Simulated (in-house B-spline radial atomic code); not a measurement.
**Og¹⁰⁺: ionisation energy by several methods**

The task here is to estimate one member of a computed series from the others.

The numbers are computed with in-house B-spline radial atomic code version 1 (Dirac-Coulomb, several functionals; spherical all-electron atom at the radial basis limit), except any that are marked as measured or tabulated.

### The system

```
element       : oganesson (Z = 118)
charge        : +10
electrons     : 108
configuration : [Rn] 5f14 6d6 7s2
nucleus       : Fermi, rms radius 6.135 fm
```

Outer shells as boxes (Hund's rule):

[Rn] 5f14 6d6 7s2
```
[Rn] core
5f [↑↓][↑↓][↑↓][↑↓][↑↓][↑↓][↑↓]
6d [↑↓][↑ ][↑ ][↑ ][↑ ]
7s [↑↓]
```

The boxes only draw the filling; these runs are spin-restricted and spherical.

The configuration is taken from the isoelectronic series, and need not be the lowest at this charge.

The first run:

Settings, as recorded:

```ini
Z = 118
electrons = 108.0
configuration = [Rn] 5f14 6d6 7s2
hamiltonian = dirac
method = lda,
spin_polarised = False
nucleus = fermi
rms_radius = 6.1351936736526005
mass_number = 295
atomic_mass = 295.216178
speed_of_light = 137.035999084
```

Among the steps run: exchange-only LDA; PW91; LDA (VWN5); RPBE; OLYP; relativistic LDA.

One table of the session follows, with a row left open; its other results are not shown here.

```
           method  ΔSCF (eV)
exchange-only LDA     175.77
       LDA (VWN5)     177.75
 relativistic LDA     177.74
             PW91          ?
             RPBE     177.29
             OLYP     177.94
```

Q: Estimate the row for PW91 from the others.

**Answer.** ΔSCF (eV): 177.45. In the column «ΔSCF (eV)» it lies between RPBE (177.29) and relativistic LDA (177.74).

Run times: 6 timed runs behind this took 2.7 to 3.2 s of wall time each (median 2.9 s), on one thread (processor not recorded).
